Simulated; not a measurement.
# KAg: from a guess to a relaxed structure, part 2 of 2

The task: take a trial cell of KAg to zero force and stress, then test the end with a random kick.

DFT PBE, scalar-relativistic, plane waves, PAW. The steps go on from the part before.

## Step 6: Second relaxation, mesh chosen anew

The input, input.yaml:

```yaml
crystal:
  lattice:
    - [4.1310171693, 0.0, 0.0]
    - [0.0, 4.1310171693, 0.0]
    - [0.0, 0.0, 4.1201218981]
  atoms:
    - { symbol: K, position: [0.5, 0.5, 0.5] }
    - { symbol: Ag, position: [0.0, 0.0, 0.0] }
basis:
  ecutwfc: 420
kpoints:
  mp_grid: { grid: [14, 14, 14] }
hamiltonian:
  xc: pbe
scf:
  occupations: { method: gaussian, width: 0.1 }
output:
  forces: true
  stress: true
  eigenvalues: true
relax:
  adjacent_minimum: "off"
  f_tol: 0.01
  max_steps: 80
  cell: { stress_tol: 0.05 }
```

On the command line:

```
$ dft run input.yaml --threads 1 --pin off --max-ram 2048MiB --backend cpu --events-out ev --progress --plain --runs-dir out
```

Standard output, cut to the lines that bear on the results:

```text
Warning: RAYON_NUM_THREADS=1 ignored (pool sized by the plan → 1); use --threads N
[...]
Pseudopotentials: kind: paw
Pseudopotential: K, paw, valence charge 9, recommended cutoff 420 eV (normal), K.paw
Pseudopotential: Ag, paw, valence charge 19, recommended cutoff 420 eV (normal), Ag.paw
Functional definition: PBE
[...]
Crystal: 2 atoms, lattice volume = 70.311 Å³
[...]
--- Relaxed structure (1 steps of the walk, 1 accepted, 1 SCFs on fresh bases) ---
  F+E_penalty+E_count = -9128.16611612 eV   max|allowed force component| = 5.522e-30 eV/Å   (the final SCF, on the basis selected at the relaxed cell)
  cell:  # Å, volume = 70.3111 Å³
    - [4.1310171693, 0.0, 0.0]
    - [0.0, 4.1310171693, 0.0]
    - [0.0, 0.0, 4.1201218981]
  atoms:
    - { symbol: K, position: [0.5, 0.5, 0.5] }
    - { symbol: Ag, position: [0.0, 0.0, 0.0] }
```

It took 38 s on 1 thread of Arm Neoverse V1, shared host; peak memory 0.56 GiB.

Step by step:

```
step  E - E(step 1) (eV/cell)  largest force component (eV/Å)  pressure (GPa)  volume (Å³)
   1                   0.0000                          0.0000           -0.01        70.31
   2                   0.0000                          0.0000           -0.01        70.31
```

Step 1 is the start. Step 2 repeats the geometry before it on a plane-wave basis chosen anew for that cell, so its energy need not be comparable with the rows above.

|  | before | after | change |
| --- | --- | --- | --- |
| a (Å) | 4.131 | 4.131 | 0.0 % |
| b (Å) | 4.131 | 4.131 | 0.0 % |
| c (Å) | 4.120 | 4.120 | 0.0 % |
| volume (Å³/atom) | 35.16 | 35.16 | 0.0 % |
| shortest distance (Å) | 3.574 | 3.574 | 0.0 % |
| space group (0.01 Å) | P4/mmm | P4/mmm | same |

Forces and stress were held to the start's 16 operations: a distortion of lower symmetry was not tested.

## Step 7: Kick test: the unmoved cell on a coarse mesh

The input, input.yaml:

```yaml
crystal:
  lattice:
    - [4.1310171693, 0.0, 0.0]
    - [0.0, 4.1310171693, 0.0]
    - [0.0, 0.0, 8.2402437962]
  atoms:
    - { symbol: K, position: [0.5, 0.5, 0.25] }
    - { symbol: K, position: [0.5, 0.5, 0.75] }
    - { symbol: Ag, position: [0.0, 0.0, 0.0] }
    - { symbol: Ag, position: [0.0, 0.0, 0.5] }
basis:
  ecutwfc: 420
kpoints:
  mp_grid: { grid: [6, 6, 4] }
hamiltonian:
  xc: pbe
scf:
  occupations: { method: gaussian, width: 0.2 }
  lower_state_search: "off"
output:
  forces: true
  stress: true
  eigenvalues: true
```

On the command line:

```
$ dft run input.yaml --threads 1 --pin off --max-ram 2048MiB --backend cpu --events-out ev --progress --plain --runs-dir out
```

Standard output, cut to the lines that bear on the results:

```text
Warning: RAYON_NUM_THREADS=1 ignored (pool sized by the plan → 1); use --threads N
[...]
Pseudopotentials: kind: paw
Pseudopotential: K, paw, valence charge 9, recommended cutoff 420 eV (normal), K.paw
Pseudopotential: Ag, paw, valence charge 19, recommended cutoff 420 eV (normal), Ag.paw
Functional definition: PBE
[...]
Crystal: 4 atoms, lattice volume = 140.622 Å³
[...]
--- Forces (eV/Å), atoms counted from 1 ---
  atom   1  K      0.00000000     0.00000000     0.00000000
  atom   2  K      0.00000000     0.00000000     0.00000000
  atom   3  Ag     0.00000000     0.00000000     0.00000000
  atom   4  Ag    -0.00000000     0.00000000     0.00000000
[...]
--- Stress (GPa, compression-positive) ---
        0.031825      -0.000000       0.000000
        0.000000       0.031825       0.000000
        0.000000       0.000000      -0.052998
  P = ⅓ Tr σ = 0.0036 GPa (0.036 kbar)
--- Band table (eV; the first three rows and the last of 30) ---
[...]
```

Run time: 6.7 s. Hardware: 1 thread of Arm Neoverse V1, shared host; peak memory 0.41 GiB.

The cell holds 4 atoms, 2 times the relaxed one.

## Step 8: Kicked and relaxed without symmetry

Atoms are moved at random (σ = 0.15 Å a coordinate) and the cell is strained at random (σ = 1.5 % a component).

The input, input.yaml:

```yaml
crystal:
  lattice:
    - [4.1705633881, 0.0065685595, 0.0347659392]
    - [0.0065685595, 4.1290012047, -0.0125422954]
    - [0.0693484928, -0.025018432, 8.2928364562]
  atoms:
    - { symbol: K, position: [0.5335586432, 0.5029869207, 0.2462870183] }
    - { symbol: K, position: [0.505599562, 0.4822108159, 0.7553091398] }
    - { symbol: Ag, position: [-0.0629908444, -0.0065912369, 0.0243236382] }
    - { symbol: Ag, position: [0.0238326393, 0.0213935002, 0.4740802037] }
basis:
  ecutwfc: 420
kpoints:
  mp_grid: { grid: [6, 6, 4] }
hamiltonian:
  xc: pbe
scf:
  occupations: { method: gaussian, width: 0.2 }
  lower_state_search: "off"
output:
  forces: true
  stress: true
  eigenvalues: true
relax:
  adjacent_minimum: "off"
  f_tol: 0.025
  max_steps: 60
  cell: { stress_tol: 0.25 }
```

On the command line:

```
$ dft run input.yaml --threads 1 --pin off --max-ram 2048MiB --backend cpu --events-out ev --progress --plain --runs-dir out
```

Standard output:

```text
Warning: RAYON_NUM_THREADS=1 ignored (pool sized by the plan → 1); use --threads N
Engine: dft, aarch64-unknown-linux-gnu
Pseudopotentials: kind: paw
Pseudopotential: K, paw, valence charge 9, recommended cutoff 420 eV (normal), K.paw
Pseudopotential: Ag, paw, valence charge 19, recommended cutoff 420 eV (normal), Ag.paw
Functional definition: PBE
  parameter kappa = 0.804
  parameter beta = 0.06672455060314922
  exchange = pbe_x(kappa = kappa, mu = beta*pi^2/3)
  correlation = pbe_c(beta = beta)
Crystal: 4 atoms, lattice volume = 142.793 Å³
Basis set: ecut = 420 eV, 2773 PW (Γ), exchange–correlation on 60×60×120 points (8 copies of the dense FFT grid, shifted against one another)
Bands: 34, of which v1, the nominal top of the filled ones, is band 28 counted from 1 (27 counted from 0)
Symmetry: 1 space group operations
Space group: P1 (ITA 1), of the structure as read, at distance tolerance 5.2e-5 Å
k-points: 76 of 144 (time reversal used)
Non-local potential: K, projectors of the file, l = 0: 3, l = 1: 2, l = 2: 2
Non-local potential: Ag, projectors of the file, l = 0: 3, l = 1: 2, l = 2: 2, l = 3: 1
PAW form: soft (Blöchl's): semilocal exchange-correlation on the pseudo side does not see the compensation charge
PAW one-centre angular grid: K, 110 points (default); XC on 64 Gauss nodes
PAW one-centre angular grid: Ag, 590 points (default); XC on 64 Gauss nodes
Initial density: superposition of atomic densities (neutral atoms: chi_scale 0, normalization atom), corrected by the library's trained network
Initial wavefunctions: pseudopotential atomic-orbital guess
Functional: x = pbe(κ = 0.804, μ = 0.2195149727645171), c = pbe(β = 0.06672455060314922)
SCF iter   1: F=—  HF=-18256.233757 eV  |F-HF|=—  |Δ(HF+E_count)|=         —  Δρ=1.57e-3  dr2=5.87e-3  ethr=1.77e-3  ⟨swp⟩=6.4  Hψ=9923  notcnv=0
preconditioner: auto → LDOS  [metal: Δε(μ)=0.100 eV  Ē_g=10.004 eV  σ=0.200 eV  W_gap=0.27  n_scr=38 (ndim 8)  ℏωp=18.6 eV  f_vac=0.029  D(μ)=0.90/eV (n_scr^D=2)  β→1.0]
SCF iter   2: F=—  HF=-18256.238347 eV  |F-HF|=—  |Δ(HF+E_count)|=   4.59e-3  Δρ=3.18e-3  dr2=1.42e-2  ethr=1.05e-5  ⟨swp⟩=2.0  Hψ=5326  notcnv=0
SCF iter   3: F=—  HF=-18256.234647 eV  |F-HF|=—  |Δ(HF+E_count)|=   3.70e-3  Δρ=6.02e-4  dr2=4.52e-4  ethr=1.05e-5  ⟨swp⟩=2.0  Hψ=4610  notcnv=0
SCF iter   4: F=—  HF=-18256.234556 eV  |F-HF|=—  |Δ(HF+E_count)|=   9.10e-5  Δρ=8.26e-5  dr2=1.59e-5  ethr=8.07e-7  ⟨swp⟩=2.1  Hψ=3576  notcnv=0
SCF iter   5: F=—  HF=-18256.234533 eV  |F-HF|=—  |Δ(HF+E_count)|=   2.36e-5  Δρ=2.31e-5  dr2=1.50e-6  ethr=2.83e-8  ⟨swp⟩=2.4  Hψ=3683  notcnv=0
SCF iter   6: F=-18256.234533 eV  HF=-18256.234533 eV  |F-HF|=9.92e-9  |Δ(HF+E_count)|=   5.52e-8  Δρ=6.02e-6  dr2=9.35e-8  ethr=1.79e-10  ⟨swp⟩=7.8  Hψ=13747  notcnv=0
SCF 1 converged in 6 iterations: F = -18256.234533 eV  dr2 = 9.35e-8
relax step   1: F+E_penalty+E_count = -18256.23453261 eV  Δ(F+E_penalty+E_count) = +0.000e0 eV  max|allowed force component| = 3.712e-1 eV/Å  Δτ_max = 0.0000 Å  P = +0.153 GPa  Ω = 142.793 Å³  (6 SCF iters, dr2 threshold 1.00e-7 eV, accepted)
Crystal: 4 atoms, lattice volume = 142.707 Å³
Basis set: ecut = 420 eV, 2769 PW (Γ), exchange–correlation on 60×60×120 points (8 copies of the dense FFT grid, shifted against one another)
Initial density: handed on by an earlier stage of this run
Initial wavefunctions: those handed on with the density
iter 1 solved again at ethr=6.93e-5 eV; its pass at ethr=3.10e-3 eV (dr2=3.88e-2 eV) is discarded
SCF iter   1: F=—  HF=-18256.304848 eV  |F-HF|=—  |Δ(HF+E_count)|=         —  Δρ=4.95e-3  dr2=4.10e-2  ethr=6.93e-5  ⟨swp⟩=1.2  Hψ=12089  notcnv=0
preconditioner: auto → LDOS  [metal: Δε(μ)=0.121 eV  Ē_g=9.972 eV  σ=0.200 eV  W_gap=0.33  n_scr=38 (ndim 8)  ℏωp=18.7 eV  f_vac=0.033  D(μ)=0.91/eV (n_scr^D=2)  β→1.0]
SCF iter   2: F=—  HF=-18256.310265 eV  |F-HF|=—  |Δ(HF+E_count)|=   5.42e-3  Δρ=4.73e-3  dr2=6.46e-2  ethr=6.93e-5  ⟨swp⟩=2.0  Hψ=4572  notcnv=0
SCF iter   3: F=—  HF=-18256.292437 eV  |F-HF|=—  |Δ(HF+E_count)|=   1.78e-2  Δρ=6.68e-4  dr2=7.37e-4  ethr=6.93e-5  ⟨swp⟩=2.0  Hψ=3501  notcnv=0
SCF iter   4: F=—  HF=-18256.292352 eV  |F-HF|=—  |Δ(HF+E_count)|=   8.51e-5  Δρ=3.23e-4  dr2=2.93e-4  ethr=1.32e-6  ⟨swp⟩=2.0  Hψ=3729  notcnv=0
SCF iter   5: F=—  HF=-18256.292275 eV  |F-HF|=—  |Δ(HF+E_count)|=   7.70e-5  Δρ=7.65e-5  dr2=8.33e-6  ethr=5.24e-7  ⟨swp⟩=2.0  Hψ=3498  notcnv=0
SCF iter   6: F=—  HF=-18256.292275 eV  |F-HF|=—  |Δ(HF+E_count)|=   3.90e-7  Δρ=3.62e-5  dr2=1.80e-6  ethr=1.49e-8  ⟨swp⟩=2.0  Hψ=4639  notcnv=0
SCF iter   7: F=-18256.292275 eV  HF=-18256.292275 eV  |F-HF|=8.19e-8  |Δ(HF+E_count)|=   2.59e-7  Δρ=1.07e-5  dr2=8.25e-8  ethr=7.14e-10  ⟨swp⟩=6.2  Hψ=10944  notcnv=0
SCF 2 converged in 7 iterations: F = -18256.292275 eV  dr2 = 8.25e-8
relax step   2: F+E_penalty+E_count = -18256.29227505 eV  Δ(F+E_penalty+E_count) = -5.774e-2 eV  max|allowed force component| = 2.239e-1 eV/Å  Δτ_max = 0.0988 Å  P = -0.016 GPa  Ω = 142.707 Å³  energy of the carried Pulay correction = +9.925e-6 eV  (7 SCF iters, dr2 threshold 4.00e-7 eV, accepted)
Crystal: 4 atoms, lattice volume = 140.603 Å³
Basis set: ecut = 420 eV, 2731 PW (Γ), exchange–correlation on 60×60×120 points (8 copies of the dense FFT grid, shifted against one another)
iter 1 solved again at ethr=4.66e-4 eV; its pass at ethr=3.10e-3 eV (dr2=2.61e-1 eV) is discarded
SCF iter   1: F=—  HF=-18256.409274 eV  |F-HF|=—  |Δ(HF+E_count)|=         —  Δρ=1.15e-2  dr2=2.68e-1  ethr=4.66e-4  ⟨swp⟩=1.0  Hψ=12715  notcnv=0
preconditioner: auto → LDOS  [metal: Δε(μ)=0.058 eV  Ē_g=9.949 eV  σ=0.200 eV  W_gap=0.16  n_scr=38 (ndim 8)  ℏωp=18.8 eV  f_vac=0.025  D(μ)=0.90/eV (n_scr^D=2)  β→1.0]
SCF iter   2: F=—  HF=-18256.477502 eV  |F-HF|=—  |Δ(HF+E_count)|=   6.82e-2  Δρ=1.30e-2  dr2=6.00e-1  ethr=4.66e-4  ⟨swp⟩=2.2  Hψ=5157  notcnv=0  defer=2  recentre
SCF iter   3: F=—  HF=-18256.338318 eV  |F-HF|=—  |Δ(HF+E_count)|=   1.39e-1  Δρ=2.33e-3  dr2=5.74e-3  ethr=4.66e-4  ⟨swp⟩=2.0  Hψ=4401  notcnv=0  defer=66
SCF iter   4: F=—  HF=-18256.337742 eV  |F-HF|=—  |Δ(HF+E_count)|=   5.76e-4  Δρ=1.34e-3  dr2=2.46e-3  ethr=1.03e-5  ⟨swp⟩=2.0  Hψ=4489  notcnv=0  defer=66
SCF iter   5: F=—  HF=-18256.337089 eV  |F-HF|=—  |Δ(HF+E_count)|=   6.53e-4  Δρ=1.86e-4  dr2=4.81e-5  ethr=4.40e-6  ⟨swp⟩=2.0  Hψ=4165  notcnv=0  defer=66
SCF iter   6: F=—  HF=-18256.337127 eV  |F-HF|=—  |Δ(HF+E_count)|=   3.81e-5  Δρ=5.46e-5  dr2=4.50e-6  ethr=8.60e-8  ⟨swp⟩=2.0  Hψ=3950  notcnv=0  defer=66
SCF iter   7: F=-18256.337131 eV  HF=-18256.337131 eV  |F-HF|=1.81e-7  |Δ(HF+E_count)|=   3.59e-6  Δρ=1.83e-5  dr2=3.11e-7  ethr=7.14e-10  ⟨swp⟩=8.5  Hψ=13134  notcnv=0
SCF 3 converged in 7 iterations: F = -18256.337131 eV  dr2 = 3.11e-7
relax step   3: F+E_penalty+E_count = -18256.33713118 eV  Δ(F+E_penalty+E_count) = -4.486e-2 eV  max|allowed force component| = 1.796e-2 eV/Å  Δτ_max = 0.2000 Å  P = +0.004 GPa  Ω = 140.603 Å³  energy of the carried Pulay correction = +2.564e-4 eV  (7 SCF iters, dr2 threshold 4.00e-7 eV, accepted)
Crystal: 4 atoms, lattice volume = 140.389 Å³
iter 1 solved again at ethr=1.29e-5 eV; its pass at ethr=3.10e-3 eV (dr2=7.23e-3 eV) is discarded
SCF iter   1: F=—  HF=-18256.339947 eV  |F-HF|=—  |Δ(HF+E_count)|=         —  Δρ=1.86e-3  dr2=7.88e-3  ethr=1.29e-5  ⟨swp⟩=1.7  Hψ=9871  notcnv=0
preconditioner: auto → LDOS  [metal: Δε(μ)=0.133 eV  Ē_g=9.991 eV  σ=0.200 eV  W_gap=0.35  n_scr=38 (ndim 8)  ℏωp=18.8 eV  f_vac=0.026  D(μ)=0.87/eV (n_scr^D=2)  β→1.0]
SCF iter   2: F=—  HF=-18256.342035 eV  |F-HF|=—  |Δ(HF+E_count)|=   2.09e-3  Δρ=2.03e-3  dr2=1.94e-2  ethr=1.29e-5  ⟨swp⟩=2.2  Hψ=4560  notcnv=0  recentre
SCF iter   3: F=—  HF=-18256.337970 eV  |F-HF|=—  |Δ(HF+E_count)|=   4.07e-3  Δρ=3.81e-4  dr2=1.52e-4  ethr=1.29e-5  ⟨swp⟩=2.0  Hψ=3504  notcnv=0
SCF iter   4: F=—  HF=-18256.337941 eV  |F-HF|=—  |Δ(HF+E_count)|=   2.95e-5  Δρ=1.52e-4  dr2=3.65e-5  ethr=2.71e-7  ⟨swp⟩=2.0  Hψ=4239  notcnv=0
SCF iter   5: F=—  HF=-18256.337958 eV  |F-HF|=—  |Δ(HF+E_count)|=   1.76e-5  Δρ=3.12e-5  dr2=1.38e-6  ethr=6.51e-8  ⟨swp⟩=2.0  Hψ=4091  notcnv=0
SCF iter   6: F=—  HF=-18256.337958 eV  |F-HF|=—  |Δ(HF+E_count)|=   4.22e-8  Δρ=8.79e-6  dr2=9.57e-8  ethr=2.46e-9  ⟨swp⟩=2.0  Hψ=4211  notcnv=0
SCF iter   7: F=—  HF=-18256.337958 eV  |F-HF|=—  |Δ(HF+E_count)|=   6.91e-8  Δρ=3.30e-6  dr2=1.16e-8  ethr=1.71e-10  ⟨swp⟩=2.1  Hψ=3612  notcnv=0
SCF iter   8: F=-18256.337958 eV  HF=-18256.337958 eV  |F-HF|=9.09e-11  |Δ(HF+E_count)|=   1.27e-9  Δρ=9.19e-7  dr2=8.52e-10  ethr=1.79e-12  ⟨swp⟩=3.1  Hψ=9874  notcnv=0
SCF 4 converged in 8 iterations: F = -18256.337958 eV  dr2 = 8.52e-10
relax step   4: F+E_penalty+E_count = -18256.33795837 eV  Δ(F+E_penalty+E_count) = -8.272e-4 eV  max|allowed force component| = 8.180e-3 eV/Å  Δτ_max = 0.0293 Å  P = +0.019 GPa  Ω = 140.389 Å³  energy of the carried Pulay correction = +2.818e-4 eV  (8 SCF iters, accepted)
Initial wavefunctions: pseudopotential atomic-orbital guess (no wavefunctions were taken with the density)
iter 1 solved again at ethr=1.83e-8 eV; its pass at ethr=3.10e-3 eV (dr2=1.02e-5 eV) is discarded
SCF iter   1: F=—  HF=-18256.337618 eV  |F-HF|=—  |Δ(HF+E_count)|=         —  Δρ=3.43e-5  dr2=2.70e-7  ethr=1.83e-8  ⟨swp⟩=3.8  Hψ=17170  notcnv=0
preconditioner: auto → LDOS  [metal: Δε(μ)=0.133 eV  Ē_g=9.994 eV  σ=0.200 eV  W_gap=0.35  n_scr=38 (ndim 8)  ℏωp=18.8 eV  f_vac=0.027  D(μ)=0.87/eV (n_scr^D=2)  β→1.0]
SCF iter   2: F=—  HF=-18256.337657 eV  |F-HF|=—  |Δ(HF+E_count)|=   3.85e-5  Δρ=1.54e-5  dr2=2.45e-7  ethr=4.82e-10  ⟨swp⟩=2.0  Hψ=4717  notcnv=0
SCF iter   3: F=—  HF=-18256.337657 eV  |F-HF|=—  |Δ(HF+E_count)|=   4.38e-8  Δρ=9.50e-6  dr2=1.24e-7  ethr=4.37e-10  ⟨swp⟩=2.0  Hψ=4708  notcnv=0
SCF iter   4: F=—  HF=-18256.337657 eV  |F-HF|=—  |Δ(HF+E_count)|=   2.68e-8  Δρ=3.56e-6  dr2=1.69e-8  ethr=2.21e-10  ⟨swp⟩=2.0  Hψ=3332  notcnv=0
SCF iter   5: F=-18256.337657 eV  HF=-18256.337657 eV  |F-HF|=6.48e-10  |Δ(HF+E_count)|=   4.17e-9  Δρ=7.22e-7  dr2=7.11e-10  ethr=1.79e-12  ⟨swp⟩=3.2  Hψ=10807  notcnv=0
SCF 5 converged in 5 iterations: F = -18256.337657 eV  dr2 = 7.11e-10
relax step   5: F+E_penalty+E_count = -18256.33765677 eV  Δ(F+E_penalty+E_count) = +3.016e-4 eV  max|allowed force component| = 8.150e-3 eV/Å  Δτ_max = 0.0000 Å  P = +0.020 GPa  Ω = 140.389 Å³  stress off target by 4.52e-2 GPa  SCF on the basis re-selected at this cell (its energy is not comparable with the rows above)  (5 SCF iters)
basis re-selected at this cell: Δ(F+E_penalty+E_count) = +3.016e-4 eV, ΔP = +0.001 GPa vs the last step (what re-selecting the basis moved, of the pressure what is left beyond the Pulay correction that the steps carried, after the strain that the cell walked since its last selection, with what the two solves' SCF thresholds leave and, on support functions, any second-order correction that the steps lacked; it is no measure of the basis error at this ecutwfc). This SCF's stress stands 4.52e-2 GPa from its target on what of the cell is left free (relax.cell.stress_tol is 2.50e-1 GPa) and its largest allowed force component is 8.15e-3 eV/Å (relax.f_tol is 2.50e-2 eV/Å): within both
SCF converged after 5 iterations
Free energy (F): -18256.337657 eV
Harris-Foulkes:  -18256.337657 eV  (|F-HF|=6.48e-10)
Internal energy: -18256.320245 eV  (E = F + TS)
E sigma→0 (E₀):  -18256.328951 eV
Entropy (-TS):   -0.017412 eV (-4.353 meV/atom)
Fermi energy:    5.838507 eV
--- Per-component energies (eV) ---
  E_band       = -1072.419219
  E_kinetic    = 1565.531805
  E_local      = -8188.749105  (includes V_loc(G=0)·N_el)
  E_nonlocal   = 186.087052
  E_hartree    = 3523.952102
  E_xc         = -637.871558
  E_vxc        = -796.176111  (∫ρ·V_xc dr)
  E_paw        = -9370.592851  (= ΣΔE_a)
  E_vpaw       = -887.014844  (= ΣTr[D̂ρ^β])
  E_aug_tail   = 0.000619  (compensation charges beyond the density's cutoff)
  E_ewald      = -5334.678309
  E_smearing   = -0.017412  (= −TS)
  E_closure    = -0.000000  (closes the sum)
  Σ components = -18256.337657   (vs F -18256.337657, Δ=0.00e0)
--- Forces (eV/Å), atoms counted from 1 ---
  atom   1  K      0.00056870    -0.00023890     0.00199062
  atom   2  K      0.00290085    -0.00288371     0.00067577
  atom   3  Ag    -0.00352488     0.00075790    -0.00815046
  atom   4  Ag     0.00005517     0.00236461     0.00548388
  max |Σ_I F_I| component: 1.89e-7 eV/Å
--- Stress (GPa, compression-positive) ---
       -0.001330      -0.001549      -0.007442
       -0.001549       0.018865       0.004695
       -0.007442       0.004695       0.043030
  P = ⅓ Tr σ = 0.0202 GPa (0.202 kbar)
--- Band table (eV; the first three rows and the last of 76) ---
  k-point 0: bands = ["-85.4589", "-85.4582", "-48.9492", "-48.9486", "-48.9485", "-48.9480", "-48.9459", "-48.9450", "-25.0897", "-25.0626", "-8.6845", "-8.5356", "-8.5352", "-8.5240", "-8.5080", "-8.5076", "1.9339", "1.9357", "1.9896", "2.1384", "2.1568", "2.1586", "2.2245", "2.2367", "2.2385", "2.2440", "2.2975", "4.4296", "5.5806", "10.0388", "10.0726", "10.3856", "10.5142", "10.5396"]
  k-point 1: bands = ["-85.4589", "-85.4582", "-48.9492", "-48.9486", "-48.9485", "-48.9480", "-48.9459", "-48.9451", "-25.0893", "-25.0629", "-8.6621", "-8.5475", "-8.5349", "-8.5345", "-8.5088", "-8.5084", "1.9435", "1.9689", "1.9817", "2.1110", "2.1682", "2.1700", "2.2249", "2.2265", "2.2275", "2.2412", "2.4629", "3.7457", "6.5083", "9.4250", "10.0813", "10.3246", "10.6104", "10.6364"]
  k-point 2: bands = ["-85.4589", "-85.4582", "-48.9492", "-48.9486", "-48.9485", "-48.9480", "-48.9458", "-48.9452", "-25.0889", "-25.0633", "-8.6165", "-8.5941", "-8.5341", "-8.5337", "-8.5096", "-8.5092", "1.9611", "1.9639", "2.0382", "2.0475", "2.1935", "2.1953", "2.1992", "2.2009", "2.2335", "2.2350", "2.9449", "2.9770", "7.9703", "8.0044", "10.1877", "10.2001", "10.8649", "10.8685"]
  k-point 75: bands = ["-85.4588", "-85.4582", "-48.9497", "-48.9492", "-48.9490", "-48.9485", "-48.9457", "-48.9451", "-25.0748", "-25.0491", "-8.6471", "-8.6449", "-8.6234", "-8.6212", "-8.5838", "-8.5611", "2.0013", "2.0044", "2.0908", "2.0909", "2.0973", "2.0974", "2.2042", "2.2199", "2.3745", "2.3754", "5.6608", "5.6985", "7.4374", "7.4390", "7.4447", "7.4463", "10.3127", "10.3223"]
--- Relaxed structure (4 steps of the walk, 4 accepted, 1 SCFs on fresh bases) ---
  F+E_penalty+E_count = -18256.33765677 eV   max|allowed force component| = 8.150e-3 eV/Å   (the final SCF, on the basis selected at the relaxed cell)
  cell:  # Å, volume = 140.3890 Å³
    - [4.150269931158134, 0.000363616666710971, 0.001694514784649416]
    - [0.00037729524148994223, 4.141777159225785, -0.0010823206235968576]
    - [0.004300624021918303, -0.002461530134591012, 8.16714150260008]
  atoms:
    - { symbol: K, position: [0.5001145235330877, 0.49982119616001647, 0.24987169651081048] }
    - { symbol: K, position: [0.49941626152284035, 0.5006053154426404, 0.7499444686133887] }
    - { symbol: Ag, position: [0.0007028391142862025, -1.676311011384717e-5, 0.0019946222527090873] }
    - { symbol: Ag, position: [-0.00023362407021429232, -0.00040974859254295603, 0.49818921262309157] }
```

It took 3.1 min on 1 thread of Arm Neoverse V1, shared host; peak memory 0.53 GiB.

Step by step:

| step | energy from step 1 (eV/cell) | largest force component (eV/Å) | pressure (GPa) | volume (Å³) |
| --- | --- | --- | --- | --- |
| 1 | 0.0000 | 0.3712 | 0.15 | 142.79 |
| 2 | -0.0577 | 0.2239 | -0.02 | 142.71 |
| 3 | -0.1026 | 0.0180 | 0.00 | 140.60 |
| 4 | -0.1034 | 0.0082 | 0.02 | 140.39 |
| 5 | -0.1031 | 0.0081 | 0.02 | 140.39 |

Step 1 is the start. Step 5 repeats the geometry before it on a plane-wave basis chosen anew for that cell, so its energy need not be comparable with the rows above.

|  | before | after | change |
| --- | --- | --- | --- |
| a (Å) | 4.171 | 4.150 | -0.5 % |
| b (Å) | 4.129 | 4.142 | +0.3 % |
| c (Å) | 8.293 | 8.167 | -1.5 % |
| α (°) | 90.35 | 90.03 | -0.3 % |
| β (°) | 89.04 | 89.95 | +1.0 % |
| γ (°) | 89.82 | 89.99 | +0.2 % |
| volume (Å³/atom) | 35.70 | 35.10 | -1.7 % |
| shortest distance (Å) | 3.207 | 3.562 | +11.1 % |
| space group (0.01 Å) | P1 | P1 | same |

Against the unmoved cell on the same mesh the energy changed by 0.0 meV/atom and the volume by -0.2 %. At a tolerance of 0.1 Å, which suits this loose relaxation, its space group is Pm-3m.

## Step 9: Summary of results

This closing draws on all 2 parts. Changes of volume or cell count from the first structure of part 1.

| quantity | value |
| --- | --- |
| symmetry at the end (tolerance 0.05 Å) | space group Pm-3m (No. 221) |
| conventional cell | a = 4.127 Å, b = 4.127 Å, c = 4.127 Å, α = 90.00°, β = 90.00°, γ = 90.00° |
| volume | 35.16 Å³/atom |
| energy over the elements | +0.09 eV/atom |
| gap on the mesh | none (metal) |

The symmetry goes from space group P4/mmm (No. 123) to space group Pm-3m (No. 221) (read at 0.05 Å; 0.001 Å gives P4/mmm (No. 123)), and the volume per atom grows by 25.3 % from the first guess. The formation energy is positive, so the separate elements lie lower. It survived the kick, though modes of other wave vectors, which need another repeat, weren't probed.
